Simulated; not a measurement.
**C2H9B2ClSi2: molecular dynamics**

The plan is to follow the molecule's vibrations and see whether its bonds hold. The start is relaxed first. Runs: 121 steps of 1 fs under a Nosé-Hoover thermostat at 400 K; 120 steps of 2.5 fs at constant energy, with velocities drawn for 500 K. SMILES of the start: C[Si]1(C([SiH3])Cl)BB1.

Method: RKS r2SCAN-D4/STO-3G.

## 1. The system as given

Bond lengths (14 of 16 bonds, heavy atoms first): C1–Si2 1.855 Å, Si2–C3 1.842 Å, C3–Si4 1.837 Å, C3–Cl5 1.792 Å, Si2–B6 1.881 Å, Si2–B7 1.849 Å, B6–B7 1.781 Å, C1–H8 1.157 Å, C1–H9 1.122 Å, C1–H10 1.080 Å, C3–H11 1.096 Å, Si4–H12 1.483 Å, Si4–H13 1.525 Å, Si4–H14 1.383 Å. Angles (14 of 30 angles, heavy atoms first): C1–Si2–C3 117.6°, C1–Si2–B6 117.9°, C1–Si2–B7 118.9°, C3–Si2–B6 116.4°, C3–Si2–B7 115.2°, B6–Si2–B7 57.0°, Si2–C3–Si4 113.2°, Si2–C3–Cl5 109.9°, Si4–C3–Cl5 107.4°, Si2–B6–B7 60.6°, Si2–B7–B6 62.4°, Si2–C1–H8 105.6°, Si2–C1–H9 112.1°, Si2–C1–H10 112.1°.

As a file:

```xyz
16

C    -1.4065    0.1419    1.4132
Si   -0.2442    0.6793    0.0715
C     1.3217   -0.2696   -0.1298
Si    1.0488   -2.0398   -0.5387
Cl    2.2703   -0.2097    1.3897
B    -0.1714    2.5112   -0.3498
B    -0.9455    1.3812   -1.4886
H    -2.2856    0.8931    1.3836
H    -0.9526    0.2528    2.4332
H    -1.8007   -0.8482    1.2375
H     1.9514    0.1760   -0.9089
H     0.2260   -2.0964   -1.7711
H     0.1387   -2.6290    0.5340
H     2.2074   -2.7810   -0.6822
H     0.1616    3.5762   -0.0596
H    -1.5421    1.2395   -2.4899
```

## 2. Relaxing the start

Input file input.yaml:

```yaml
crystal:
  periodic: [false, false, false]
  atoms:
    - { symbol: C, position_ang: [-1.4065, 0.1419, 1.4132] }
    - { symbol: Si, position_ang: [-0.2442, 0.6793, 0.0715] }
    - { symbol: C, position_ang: [1.3217, -0.2696, -0.1298] }
    - { symbol: Si, position_ang: [1.0488, -2.0398, -0.5387] }
    - { symbol: Cl, position_ang: [2.2703, -0.2097, 1.3897] }
    - { symbol: B, position_ang: [-0.1714, 2.5112, -0.3498] }
    - { symbol: B, position_ang: [-0.9455, 1.3812, -1.4886] }
    - { symbol: H, position_ang: [-2.2856, 0.8931, 1.3836] }
    - { symbol: H, position_ang: [-0.9526, 0.2528, 2.4332] }
    - { symbol: H, position_ang: [-1.8007, -0.8482, 1.2375] }
    - { symbol: H, position_ang: [1.9514, 0.176, -0.9089] }
    - { symbol: H, position_ang: [0.226, -2.0964, -1.7711] }
    - { symbol: H, position_ang: [0.1387, -2.629, 0.534] }
    - { symbol: H, position_ang: [2.2074, -2.781, -0.6822] }
    - { symbol: H, position_ang: [0.1616, 3.5762, -0.0596] }
    - { symbol: H, position_ang: [-1.5421, 1.2395, -2.4899] }
basis:
  gaussian: { orbitals: STO-3G }
hamiltonian:
  xc: r2scan
  dispersion: d4
relax:
  f_tol: 0.02
  max_steps: 40
scf:
  lower_state_search: "off"
```

Launch:

```console
$ dft run input.yaml --threads 1 --pin off --max-ram 2048MiB --backend cpu --events-out ev --progress --plain --runs-dir out
```

What it wrote, shortened:

```text
Warning: RAYON_NUM_THREADS=1 ignored (pool sized by the plan → 1); use --threads N
[...]
Functional definition: r2SCAN
[...]
772 factors; integrals over basis functions are off by at most 2.3e-5 eV
[...]
mean field -31482.03510589 eV, -1156.9434508515 hartree, gradient 3.3e-6 eV, S^2 0.000000; 0 other end points of the search recorded, 0 dependent functions left out
[...]
reference -31482.03511419 eV, -1156.9434511568 hartree; 38, 38 occupied and 18, 18 virtual orbitals, 772 factors
relax step   1: F+E_penalty+E_count = -31482.16443950 eV  Δ(F+E_penalty+E_count) = +0.000e0 eV  max|allowed force component| = 4.105e0 eV/Å  Δτ_max = 0.0000 Å  (13 SCF iters, accepted)
[...]
relax step   4: F+E_penalty+E_count = -31482.97791479 eV  Δ(F+E_penalty+E_count) = -8.697e-2 eV  max|allowed force component| = 5.281e-1 eV/Å  Δτ_max = 0.1833 Å  (23 SCF iters, accepted)
[...]
relax step   7: F+E_penalty+E_count = -31483.70199826 eV  Δ(F+E_penalty+E_count) = -2.607e-1 eV  max|allowed force component| = 2.653e0 eV/Å  Δτ_max = 0.1948 Å  (23 SCF iters, accepted)
[...]
relax step  10: F+E_penalty+E_count = -31484.28244384 eV  Δ(F+E_penalty+E_count) = -1.134e-1 eV  max|allowed force component| = 4.742e-1 eV/Å  Δτ_max = 0.2000 Å  (18 SCF iters, accepted)
[...]
relax step  12: F+E_penalty+E_count = -31484.41939433 eV  Δ(F+E_penalty+E_count) = -5.351e-2 eV  max|allowed force component| = 4.856e-1 eV/Å  Δτ_max = 0.1936 Å  (17 SCF iters, accepted)
[...]
relax step  13: F+E_penalty+E_count = -31484.44430777 eV  Δ(F+E_penalty+E_count) = -2.491e-2 eV  max|allowed force component| = 3.320e-1 eV/Å  Δτ_max = 0.1432 Å  (17 SCF iters, accepted)
[...]
775 factors; integrals over basis functions are off by at most 5.5e-5 eV
mean field -31484.31528169 eV, -1157.0272457668 hartree, gradient 2.4e-6 eV, S^2 0.000000; 0 other end points of the search recorded, 0 dependent functions left out
[...]
reference -31484.31528980 eV, -1157.0272460649 hartree; 38, 38 occupied and 18, 18 virtual orbitals, 775 factors
```

## 3. The output, continued: start relaxed

Output, continued:

```text
relax step  14: F+E_penalty+E_count = -31484.44284937 eV  Δ(F+E_penalty+E_count) = +1.458e-3 eV  max|allowed force component| = 9.967e-1 eV/Å  Δτ_max = 0.1142 Å  (19 SCF iters, rejected (line search))
these checks for a lower state are left out or cut short: stability, starts, cluster_reference, orbital_swaps, neighbouring_geometries, increment
775 factors; integrals over basis functions are off by at most 5.4e-5 eV
mean field -31484.32711751 eV, -1157.0276807250 hartree, gradient 2.2e-6 eV, S^2 0.000000; 0 other end points of the search recorded, 0 dependent functions left out
the calculation of the forces begins
reference -31484.32712563 eV, -1157.0276810236 hartree; 38, 38 occupied and 18, 18 virtual orbitals, 775 factors
relax step  15: F+E_penalty+E_count = -31484.45476509 eV  Δ(F+E_penalty+E_count) = -1.046e-2 eV  max|allowed force component| = 8.038e-2 eV/Å  Δτ_max = 0.0565 Å  (19 SCF iters, accepted)
these checks for a lower state are left out or cut short: stability, starts, cluster_reference, orbital_swaps, neighbouring_geometries, increment
775 factors; integrals over basis functions are off by at most 5.4e-5 eV
mean field -31484.33266519 eV, -1157.0278845987 hartree, gradient 2.3e-6 eV, S^2 0.000000; 0 other end points of the search recorded, 0 dependent functions left out
the calculation of the forces begins
reference -31484.33267332 eV, -1157.0278848974 hartree; 38, 38 occupied and 18, 18 virtual orbitals, 775 factors
relax step  16: F+E_penalty+E_count = -31484.46030398 eV  Δ(F+E_penalty+E_count) = -5.539e-3 eV  max|allowed force component| = 6.380e-2 eV/Å  Δτ_max = 0.0963 Å  (18 SCF iters, accepted)
these checks for a lower state are left out or cut short: stability, starts, cluster_reference, orbital_swaps, neighbouring_geometries, increment
775 factors; integrals over basis functions are off by at most 5.5e-5 eV
mean field evaluation 128: about -31484.3363 eV, gradient 8.9e-5 eV
mean field -31484.33627959 eV, -1157.0280174255 hartree, gradient 2.3e-6 eV, S^2 0.000000; 0 other end points of the search recorded, 0 dependent functions left out
the calculation of the forces begins
reference -31484.33628771 eV, -1157.0280177237 hartree; 38, 38 occupied and 18, 18 virtual orbitals, 775 factors
relax step  17: F+E_penalty+E_count = -31484.46365740 eV  Δ(F+E_penalty+E_count) = -3.353e-3 eV  max|allowed force component| = 1.234e-1 eV/Å  Δτ_max = 0.0898 Å  (19 SCF iters, accepted)
these checks for a lower state are left out or cut short: stability, starts, cluster_reference, orbital_swaps, neighbouring_geometries, increment
775 factors; integrals over basis functions are off by at most 5.5e-5 eV
mean field -31484.33813371 eV, -1157.0280855631 hartree, gradient 2.1e-6 eV, S^2 0.000000; 0 other end points of the search recorded, 0 dependent functions left out
the calculation of the forces begins
reference -31484.33814182 eV, -1157.0280858610 hartree; 38, 38 occupied and 18, 18 virtual orbitals, 775 factors
relax step  18: F+E_penalty+E_count = -31484.46543759 eV  Δ(F+E_penalty+E_count) = -1.780e-3 eV  max|allowed force component| = 7.376e-2 eV/Å  Δτ_max = 0.0644 Å  (19 SCF iters, accepted)
these checks for a lower state are left out or cut short: stability, starts, cluster_reference, orbital_swaps, neighbouring_geometries, increment
775 factors; integrals over basis functions are off by at most 5.5e-5 eV
mean field -31484.33953013 eV, -1157.0281368805 hartree, gradient 2.1e-6 eV, S^2 0.000000; 0 other end points of the search recorded, 0 dependent functions left out
the calculation of the forces begins
reference -31484.33953823 eV, -1157.0281371781 hartree; 38, 38 occupied and 18, 18 virtual orbitals, 775 factors
relax step  19: F+E_penalty+E_count = -31484.46683678 eV  Δ(F+E_penalty+E_count) = -1.399e-3 eV  max|allowed force component| = 7.508e-2 eV/Å  Δτ_max = 0.0633 Å  (19 SCF iters, accepted)
these checks for a lower state are left out or cut short: stability, starts, cluster_reference, orbital_swaps, neighbouring_geometries, increment
775 factors; integrals over basis functions are off by at most 5.5e-5 eV
mean field -31484.34070537 eV, -1157.0281800696 hartree, gradient 2.1e-6 eV, S^2 0.000000; 0 other end points of the search recorded, 0 dependent functions left out
the calculation of the forces begins
reference -31484.34071346 eV, -1157.0281803670 hartree; 38, 38 occupied and 18, 18 virtual orbitals, 775 factors
relax step  20: F+E_penalty+E_count = -31484.46803251 eV  Δ(F+E_penalty+E_count) = -1.196e-3 eV  max|allowed force component| = 7.817e-2 eV/Å  Δτ_max = 0.0669 Å  (19 SCF iters, accepted)
these checks for a lower state are left out or cut short: stability, starts, cluster_reference, orbital_swaps, neighbouring_geometries, increment
775 factors; integrals over basis functions are off by at most 5.5e-5 eV
mean field -31484.34157421 eV, -1157.0282119990 hartree, gradient 2.0e-6 eV, S^2 0.000000; 0 other end points of the search recorded, 0 dependent functions left out
the calculation of the forces begins
reference -31484.34158230 eV, -1157.0282122962 hartree; 38, 38 occupied and 18, 18 virtual orbitals, 775 factors
relax step  21: F+E_penalty+E_count = -31484.46890907 eV  Δ(F+E_penalty+E_count) = -8.766e-4 eV  max|allowed force component| = 8.010e-2 eV/Å  Δτ_max = 0.0652 Å  (19 SCF iters, accepted)
these checks for a lower state are left out or cut short: stability, starts, cluster_reference, orbital_swaps, neighbouring_geometries, increment
775 factors; integrals over basis functions are off by at most 5.5e-5 eV
mean field evaluation 160: about -31484.4665 eV, gradient 8.9e-1 eV
mean field -31484.34217981 eV, -1157.0282342542 hartree, gradient 2.0e-6 eV, S^2 0.000000; 0 other end points of the search recorded, 0 dependent functions left out
the calculation of the forces begins
reference -31484.34218789 eV, -1157.0282345513 hartree; 38, 38 occupied and 18, 18 virtual orbitals, 775 factors
relax step  22: F+E_penalty+E_count = -31484.46948040 eV  Δ(F+E_penalty+E_count) = -5.713e-4 eV  max|allowed force component| = 5.860e-2 eV/Å  Δτ_max = 0.0369 Å  (19 SCF iters, accepted)
these checks for a lower state are left out or cut short: stability, starts, cluster_reference, orbital_swaps, neighbouring_geometries, increment
775 factors; integrals over basis functions are off by at most 5.5e-5 eV
mean field -31484.34258846 eV, -1157.0282492721 hartree, gradient 2.0e-6 eV, S^2 0.000000; 0 other end points of the search recorded, 0 dependent functions left out
the calculation of the forces begins
reference -31484.34259654 eV, -1157.0282495688 hartree; 38, 38 occupied and 18, 18 virtual orbitals, 775 factors
relax step  23: F+E_penalty+E_count = -31484.46987724 eV  Δ(F+E_penalty+E_count) = -3.968e-4 eV  max|allowed force component| = 2.910e-2 eV/Å  Δτ_max = 0.0405 Å  (19 SCF iters, accepted)
these checks for a lower state are left out or cut short: stability, starts, cluster_reference, orbital_swaps, neighbouring_geometries, increment
776 factors; integrals over basis functions are off by at most 5.5e-5 eV
mean field -31484.34263892 eV, -1157.0282511264 hartree, gradient 2.4e-6 eV, S^2 0.000000; 0 other end points of the search recorded, 0 dependent functions left out
the calculation of the forces begins
reference -31484.34264699 eV, -1157.0282514230 hartree; 38, 38 occupied and 18, 18 virtual orbitals, 776 factors
relax step  24: F+E_penalty+E_count = -31484.46987997 eV  Δ(F+E_penalty+E_count) = -2.727e-6 eV  max|allowed force component| = 4.156e-2 eV/Å  Δτ_max = 0.0164 Å  (13 SCF iters, accepted)
these checks for a lower state are left out or cut short: stability, starts, cluster_reference, orbital_swaps, neighbouring_geometries, increment
775 factors; integrals over basis functions are off by at most 5.5e-5 eV
mean field -31484.34271857 eV, -1157.0282540535 hartree, gradient 7.7e-7 eV, S^2 0.000000; 0 other end points of the search recorded, 0 dependent functions left out
the calculation of the forces begins
reference -31484.34272664 eV, -1157.0282543500 hartree; 38, 38 occupied and 18, 18 virtual orbitals, 775 factors
relax step  25: F+E_penalty+E_count = -31484.46999630 eV  Δ(F+E_penalty+E_count) = -1.163e-4 eV  max|allowed force component| = 1.051e-2 eV/Å  Δτ_max = 0.0051 Å  (13 SCF iters, accepted)
Total energy: -31484.47000437 eV, -1157.0329317202 hartree
Atom 0 at    -1.538727     0.057667     1.247410 Å, force     0.000096     0.000952    -0.000055 eV/Å
Atom 1 at    -0.330548     0.796877     0.011368 Å, force    -0.000864    -0.000377     0.000527 eV/Å
Atom 2 at     1.296033    -0.174607     0.142030 Å, force     0.009905    -0.004963     0.001860 eV/Å
Atom 3 at     1.208314    -1.957282    -0.498634 Å, force    -0.004111     0.010511     0.006666 eV/Å
Atom 4 at     1.849461    -0.224829     1.936492 Å, force    -0.003019    -0.000583    -0.008865 eV/Å
Atom 5 at     0.011501     2.306783    -1.193284 Å, force    -0.001564    -0.005247    -0.003090 eV/Å
Atom 6 at    -1.399700     1.952627    -1.223987 Å, force     0.000156     0.006777     0.002501 eV/Å
Atom 7 at    -2.355348     0.750946     1.473230 Å, force     0.000622    -0.000922    -0.000117 eV/Å
Atom 8 at    -1.007954    -0.180628     2.177972 Å, force    -0.000637    -0.000256     0.000146 eV/Å
Atom 9 at    -1.977869    -0.870819     0.860491 Å, force     0.000757     0.000619     0.000127 eV/Å
Atom 10 at     2.102627     0.372040    -0.374378 Å, force    -0.002643     0.000042     0.002942 eV/Å
Atom 11 at     0.832961    -1.903069    -1.894839 Å, force    -0.000313    -0.000367    -0.000854 eV/Å
Atom 12 at     0.203338    -2.679254     0.245792 Å, force     0.000362    -0.003900    -0.000722 eV/Å
Atom 13 at     2.499214    -2.589910    -0.354969 Å, force     0.001702    -0.001417    -0.000335 eV/Å
Atom 14 at     1.122264     2.403203    -1.519411 Å, force    -0.000725     0.000786     0.001318 eV/Å
Atom 15 at    -2.538267     1.917755    -0.991183 Å, force     0.000277    -0.001653    -0.002047 eV/Å
Dipole moment:    -0.117261    -0.433039    -0.126735 e Å
Checks for a lower state left out: stability, starts, cluster_reference, orbital_swaps, neighbouring_geometries, increment
```

Wall time 2.2 min (1 thread of Arm Neoverse V2, shared host); peak memory 0.15 GiB.

Step by step:

```
step  energy from step 1 (eV)  largest force component (eV/Å)
   1                   0.0000                          4.1054
   2                  -0.6668                          0.5766
   3                  -0.7265                          0.2614
   4                  -0.8135                          0.5281
   5                  -1.0015                          1.0743
   6                  -1.2768                          1.2817
   7                  -1.5376                          2.6531
   8                  -1.8445                          0.5541
   9                  -2.0047                          0.5809
  10                  -2.1180                          0.4742
  11                  -2.2014                          0.4207
  12                  -2.2550                          0.4856
  13                  -2.2799                          0.3320
 14x                  -2.2784                          0.9967
  15                  -2.2903                          0.0804
  16                  -2.2959                          0.0638
  17                  -2.2992                          0.1234
  18                  -2.3010                          0.0738
  19                  -2.3024                          0.0751
  20                  -2.3036                          0.0782
  21                  -2.3045                          0.0801
  22                  -2.3050                          0.0586
  23                  -2.3054                          0.0291
  24                  -2.3054                          0.0416
  25                  -2.3056                          0.0105
```

Step 1 is the start. 1 step was tried and not accepted (marked x).

After: Bond lengths (14 of 16 bonds, heavy atoms first): C1–Si2 1.880 Å, Si2–C3 1.899 Å, C3–Si4 1.896 Å, C3–Cl5 1.879 Å, Si2–B6 1.962 Å, Si2–B7 2.001 Å, B6–B7 1.455 Å, C1–H8 1.095 Å, C1–H9 1.097 Å, C1–H10 1.098 Å, C3–H11 1.103 Å, Si4–H12 1.447 Å, Si4–H13 1.444 Å, Si4–H14 1.445 Å. Angles (14 of 30 angles, heavy atoms first): C1–Si2–C3 107.7°, C1–Si2–B6 144.9°, C1–Si2–B7 106.8°, C3–Si2–B6 106.7°, C3–Si2–B7 142.7°, B6–Si2–B7 43.1°, Si2–C3–Si4 114.7°, Si2–C3–Cl5 109.4°, Si4–C3–Cl5 108.1°, Si2–B6–B7 69.9°, Si2–B7–B6 67.0°, Si2–C1–H8 111.5°, Si2–C1–H9 109.4°, Si2–C1–H10 111.0°.

## 4. Run 1

121 steps of 1 fs under a Nosé-Hoover thermostat at 400 K, from the relaxed start.

Input file input.yaml:

```yaml
crystal:
  periodic: [false, false, false]
  atoms:
    - { symbol: C, position_ang: [-1.538727, 0.057667, 1.24741] }
    - { symbol: Si, position_ang: [-0.330548, 0.796877, 0.011368] }
    - { symbol: C, position_ang: [1.296033, -0.174607, 0.14203] }
    - { symbol: Si, position_ang: [1.208314, -1.957282, -0.498634] }
    - { symbol: Cl, position_ang: [1.849461, -0.224829, 1.936492] }
    - { symbol: B, position_ang: [0.011501, 2.306783, -1.193284] }
    - { symbol: B, position_ang: [-1.3997, 1.952627, -1.223987] }
    - { symbol: H, position_ang: [-2.355348, 0.750946, 1.47323] }
    - { symbol: H, position_ang: [-1.007954, -0.180628, 2.177972] }
    - { symbol: H, position_ang: [-1.977869, -0.870819, 0.860491] }
    - { symbol: H, position_ang: [2.102627, 0.37204, -0.374378] }
    - { symbol: H, position_ang: [0.832961, -1.903069, -1.894839] }
    - { symbol: H, position_ang: [0.203338, -2.679254, 0.245792] }
    - { symbol: H, position_ang: [2.499214, -2.58991, -0.354969] }
    - { symbol: H, position_ang: [1.122264, 2.403203, -1.519411] }
    - { symbol: H, position_ang: [-2.538267, 1.917755, -0.991183] }
basis:
  gaussian: { orbitals: STO-3G }
hamiltonian:
  xc: r2scan
  dispersion: d4
md:
  timestep: 1.0
  n_steps: 121
  ensemble: nvt_nose_hoover
  temperature: 400.0
  initial_velocities: maxwell_boltzmann
  seed: 414423
  nose_hoover: { tau: 50.0, chain_length: 3 }
scf:
  lower_state_search: "off"
```

Launch:

```console
$ dft run input.yaml --threads 1 --pin off --max-ram 2048MiB --backend cpu --events-out ev --progress --plain --runs-dir out
```

What it wrote, shortened:

```text
Warning: RAYON_NUM_THREADS=1 ignored (pool sized by the plan → 1); use --threads N
[...]
Functional definition: r2SCAN
[...]
776 factors; integrals over basis functions are off by at most 3.1e-5 eV
[...]
mean field -31484.34264044 eV, -1157.0282511823 hartree, gradient 3.3e-6 eV, S^2 0.000000; 0 other end points of the search recorded, 0 dependent functions left out
[...]
reference -31484.34264860 eV, -1157.0282514822 hartree; 38, 38 occupied and 18, 18 virtual orbitals, 776 factors
md step     0: t =     0.00 fs  T =   400.0 K  F+E_penalty+E_count = -31484.46991817 eV  E_kin = 0.723856 eV  conserved = -31483.74606217 eV  (14 SCF iters)
[...]
md step    14: t =    14.00 fs  T =   258.2 K  F+E_penalty+E_count = -31484.19224296 eV  E_kin = 0.467259 eV  conserved = -31483.73653075 eV  (20 SCF iters, 3 dispersion substeps)
[...]
md step    28: t =    28.00 fs  T =   177.3 K  F+E_penalty+E_count = -31484.00339781 eV  E_kin = 0.320893 eV  conserved = -31483.73384673 eV  (19 SCF iters, 3 dispersion substeps)
[...]
md step    42: t =    42.00 fs  T =   200.5 K  F+E_penalty+E_count = -31483.98534131 eV  E_kin = 0.362921 eV  conserved = -31483.73515113 eV  (20 SCF iters, 3 dispersion substeps)
[...]
md step    56: t =    56.00 fs  T =   262.7 K  F+E_penalty+E_count = -31484.01793593 eV  E_kin = 0.475402 eV  conserved = -31483.73657395 eV  (20 SCF iters, 3 dispersion substeps)
md step    57: t =    57.00 fs  T =   266.4 K  F+E_penalty+E_count = -31484.02077040 eV  E_kin = 0.482030 eV  conserved = -31483.73913833 eV  (20 SCF iters, 3 dispersion substeps)
md step    58: t =    58.00 fs  T =   226.1 K  F+E_penalty+E_count = -31483.93719621 eV  E_kin = 0.409220 eV  conserved = -31483.73414067 eV  (20 SCF iters, 3 dispersion substeps)
```

## 5. The output, continued: dynamics from the start

Output, continued, shortened:

```text
md step    59: t =    59.00 fs  T =   177.9 K  F+E_penalty+E_count = -31483.83951024 eV  E_kin = 0.321983 eV  conserved = -31483.72831893 eV  (20 SCF iters, 3 dispersion substeps)
[...]
md step    74: t =    74.00 fs  T =   297.8 K  F+E_penalty+E_count = -31483.98878785 eV  E_kin = 0.538875 eV  conserved = -31483.73605323 eV  (20 SCF iters, 3 dispersion substeps)
[...]
md step    89: t =    89.00 fs  T =   376.5 K  F+E_penalty+E_count = -31484.06627717 eV  E_kin = 0.681278 eV  conserved = -31483.73389308 eV  (20 SCF iters, 3 dispersion substeps)
[...]
md step   104: t =   104.00 fs  T =   314.8 K  F+E_penalty+E_count = -31483.89196093 eV  E_kin = 0.569686 eV  conserved = -31483.72746501 eV  (20 SCF iters, 3 dispersion substeps)
[...]
Atom 8 at    -1.113603     1.148015     2.326007 Å, force    -0.730456    -1.143073    -1.343054 eV/Å
Atom 9 at    -1.342813    -0.587273     1.855106 Å, force     0.118203    -0.238632     0.144877 eV/Å
Atom 10 at     2.203424     0.307477    -0.156933 Å, force    -0.566374     0.105475     0.248981 eV/Å
Atom 11 at     0.770746    -1.578174    -2.037473 Å, force    -0.694955     0.664253    -1.550452 eV/Å
Atom 12 at     0.463077    -2.756390    -0.103108 Å, force    -0.514430    -0.474070     0.133891 eV/Å
Atom 13 at     2.518865    -2.500162    -0.961899 Å, force     1.887823    -0.560345    -0.147082 eV/Å
Atom 14 at     1.041744     2.032073    -1.881445 Å, force    -0.790016    -0.064339     0.527302 eV/Å
Atom 15 at    -2.485828     1.735526    -0.841239 Å, force    -1.214845     0.181199     0.297456 eV/Å
Dipole moment:    -0.029991    -0.379667    -0.081057 e Å
Checks for a lower state left out: stability, starts, cluster_reference, orbital_swaps, neighbouring_geometries, increment
```

Run time: 9.9 min. Hardware: 1 thread of Arm Neoverse V2, shared host; peak memory 0.11 GiB.

[end of part 1 of 2]
